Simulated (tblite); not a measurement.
# IPEA1-xTB (ddCPCM ε = 46.7) run of C2H8Ge2Si (SMILES C#[C][GeH]([SiH3])[GeH3])

Aim: the vertical ionisation energy of C2H8Ge2Si at IPEA1-xTB (ddCPCM ε = 46.7), from 2 runs. The job is set up through an ASE script.

The results are computed with tblite 0.8.0.

## Step 1: The structure to begin with

C2H8Ge2Si: 13 atoms, total charge 0, spin state singlet. SMILES: `C#[C][GeH]([SiH3])[GeH3]`. The shape comes from GFN2-xTB, which is rough for such elements, and wasn't checked as a minimum.

Bond lengths: C1–C2 1.204 Å, C2–Ge3 1.908 Å, Ge3–Si4 2.356 Å, Ge3–Ge5 2.402 Å, C1–H6 1.054 Å, Ge3–H7 1.527 Å, Si4–H8 1.464 Å, Si4–H9 1.462 Å, Si4–H10 1.463 Å, Ge5–H11 1.502 Å, Ge5–H12 1.503 Å, Ge5–H13 1.505 Å. Some angles: C1–C2–Ge3 177.7°, C2–Ge3–Si4 110.4°, C2–Ge3–Ge5 105.8°, Si4–Ge3–Ge5 119.6°, C2–C1–H6 179.0°, C2–Ge3–H7 101.2°, Si4–Ge3–H7 112.4°, Ge5–Ge3–H7 105.8°, Ge3–Si4–H8 109.6°, Ge3–Si4–H9 110.1°.

## Step 2: A single-point energy at IPEA1-xTB (ddCPCM ε = 46.7)

Contents of job.py:

```python
import json
import numpy as np
from ase import Atoms
from tblite.ase import TBLite
from ase.units import Debye

molecule = Atoms(
    symbols=["C", "C", "Ge", "Si", "Ge", "H", "H", "H", "H", "H", "H", "H", "H"],
    positions=[
        [-2.255980, 1.983510, 0.206220],
        [-1.232510, 1.385550, -0.002290],
        [0.361700, 0.378310, -0.295380],
        [1.534830, 0.090760, 1.727240],
        [-0.307460, -1.549960, -1.560990],
        [-3.143180, 2.523130, 0.384760],
        [1.107170, 1.280300, -1.276450],
        [2.790990, -0.615730, 1.469590],
        [1.830340, 1.391900, 2.325040],
        [0.729930, -0.697910, 2.660660],
        [-1.053940, -1.257510, -2.830980],
        [-1.204290, -2.494360, -0.810070],
        [0.842410, -2.417970, -1.997340],
    ],
)
start = molecule.get_positions()

molecule.calc = TBLite(method="IPEA1-xTB", charge=0, solvation=("ddX", 46.7, "cpcm"))
print(f"Energy: {molecule.get_potential_energy():.6f} eV")
print(f"Dipole: {np.linalg.norm(molecule.get_dipole_moment()) / Debye:.4f} D")
for a, q in zip(molecule, molecule.get_charges()):
    print(f"{a.symbol}{a.index + 1} {q:+.4f}")
json.dump(dict(energy=molecule.get_potential_energy(), forces=molecule.get_forces().tolist(), dipole=molecule.get_dipole_moment().tolist(), charges=molecule.get_charges().tolist(),
               symbols=molecule.get_chemical_symbols(), start=start.tolist(), final=molecule.positions.tolist()), open("results.json", "w"))
```

Command:

```console
$ python job.py
```

Log:

```text
------------------------------------------------------------
  cycle        total energy    energy error   density error
------------------------------------------------------------
      1     -15.59217662455  -1.5879139E+01   4.5606945E-01
      2     -15.58201002548   1.0166599E-02   2.6936765E-01
      3     -15.20906770645   3.7294232E-01   2.7180961E-01
      4     -15.66272725021  -4.5365954E-01   5.5172372E-02
      5     -15.68040008738  -1.7672837E-02   2.8880425E-02
      6     -15.68451637926  -4.1162919E-03   1.3664734E-02
      7     -15.68489974712  -3.8336786E-04   8.9149197E-03
      8     -15.68520982754  -3.1008042E-04   1.4078968E-03
      9     -15.68521242846  -2.6009268E-06   6.5994278E-04
     10     -15.68521444684  -2.0183798E-06   1.1926543E-04
     11     -15.68521449003  -4.3188580E-08   6.8558635E-05
     12     -15.68521450487  -1.4839408E-08   2.5406744E-05
     13     -15.68521450846  -3.5924455E-09   8.1934978E-06
------------------------------------------------------------

 total:                                   0.324 sec
Energy: -426.816427 eV
Dipole: 3.8771 D
C1 -0.0027
C2 +0.0153
Ge3 -0.3489
Si4 +0.3092
Ge5 -0.4494
H6 +0.1341
H7 +0.0749
H8 +0.0151
H9 +0.0208
H10 +0.0176
H11 +0.0656
H12 +0.0771
H13 +0.0713
```

It took 0.6 s on 1 thread of Arm Neoverse N1, shared host.

## Step 3: The doublet cation

Contents of calc.py:

```python
import json
import numpy as np
from ase import Atoms
from tblite.ase import TBLite
from ase.units import Hartree
from ase.units import Debye

mol = Atoms(
    symbols=["C", "C", "Ge", "Si", "Ge", "H", "H", "H", "H", "H", "H", "H", "H"],
    positions=[
        [-2.255980, 1.983510, 0.206220],
        [-1.232510, 1.385550, -0.002290],
        [0.361700, 0.378310, -0.295380],
        [1.534830, 0.090760, 1.727240],
        [-0.307460, -1.549960, -1.560990],
        [-3.143180, 2.523130, 0.384760],
        [1.107170, 1.280300, -1.276450],
        [2.790990, -0.615730, 1.469590],
        [1.830340, 1.391900, 2.325040],
        [0.729930, -0.697910, 2.660660],
        [-1.053940, -1.257510, -2.830980],
        [-1.204290, -2.494360, -0.810070],
        [0.842410, -2.417970, -1.997340],
    ],
)
start = mol.get_positions()

mol.calc = TBLite(
    method="IPEA1-xTB",
    charge=1,
    multiplicity=2,
    solvation=("ddX", 46.7, "cpcm"),
)
print(f"Energy: {mol.get_potential_energy() / Hartree:.6f} Eh")
print(f"Dipole: {np.linalg.norm(mol.get_dipole_moment()) / Debye:.4f} D")
for a, q in zip(mol, mol.get_charges()):
    print(f"{a.symbol}{a.index + 1} {q:+.4f}")
json.dump(dict(energy=mol.get_potential_energy(), forces=mol.get_forces().tolist(), dipole=mol.get_dipole_moment().tolist(), charges=mol.get_charges().tolist(),
               symbols=mol.get_chemical_symbols(), start=start.tolist(), final=mol.positions.tolist()), open("results.json", "w"))
```

Command:

```console
$ python calc.py
```

Log:

```text
------------------------------------------------------------
  cycle        total energy    energy error   density error
------------------------------------------------------------
      1     -15.00693233872  -1.5293894E+01   4.5065009E-01
      2     -14.97289022829   3.4042110E-02   2.7645577E-01
      3     -14.55840725989   4.1448297E-01   3.0803967E-01
      4     -15.14378134070  -5.8537408E-01   9.9494338E-02
      5     -15.22535473900  -8.1573398E-02   3.2389204E-02
      6     -15.22916739727  -3.8126583E-03   2.2261492E-02
      7     -15.23017748875  -1.0100915E-03   1.7544812E-02
      8     -15.23199824748  -1.8207587E-03   5.4326257E-03
      9     -15.23208457686  -8.6329384E-05   1.4382888E-03
     10     -15.23209745121  -1.2874351E-05   4.7242679E-04
     11     -15.23209818463  -7.3341276E-07   1.6475543E-04
     12     -15.23209834746  -1.6283662E-07   5.4229862E-05
     13     -15.23209836731  -1.9848363E-08   1.0574098E-05
------------------------------------------------------------

 total:                                   0.330 sec
Energy: -15.232098 Eh
Dipole: 5.6378 D
C1 +0.0493
C2 +0.0524
Ge3 -0.1330
Si4 +0.5142
Ge5 -0.3203
H6 +0.1647
H7 +0.1223
H8 +0.0879
H9 +0.0887
H10 +0.0790
H11 +0.1057
H12 +0.0962
H13 +0.0929
```

Wall time 0.62 s (1 thread of Arm Neoverse N1, shared host).

## Step 4: Results

Level: IPEA1-xTB (ddCPCM ε = 46.7).

| quantity | value |
| --- | --- |
| singlet C2H8Ge2Si: total energy | -15.68521 Eh |
| singlet C2H8Ge2Si: dipole moment | 3.88 D |
| singlet C2H8Ge2Si: largest force on an atom | 1.227 eV/Å |
| doublet cation: total energy | -15.23210 Eh |
| doublet cation: largest force on an atom | 1.886 eV/Å |
| vertical ionisation energy (to the doublet cation) | 12.330 eV |

In words: Removing an electron at fixed nuclei costs 12.33 eV (1190 kJ/mol). The largest force (singlet C2H8Ge2Si) is 1.23 eV/Å: the shape isn't a stationary point for this species at this level. The continuum is in equilibrium with both charges, so this lies below a true vertical value in solution, where the slow polarisation stays frozen. xTB total energies overstate such differences by several eV unless an empirical shift is taken off; none is applied here.
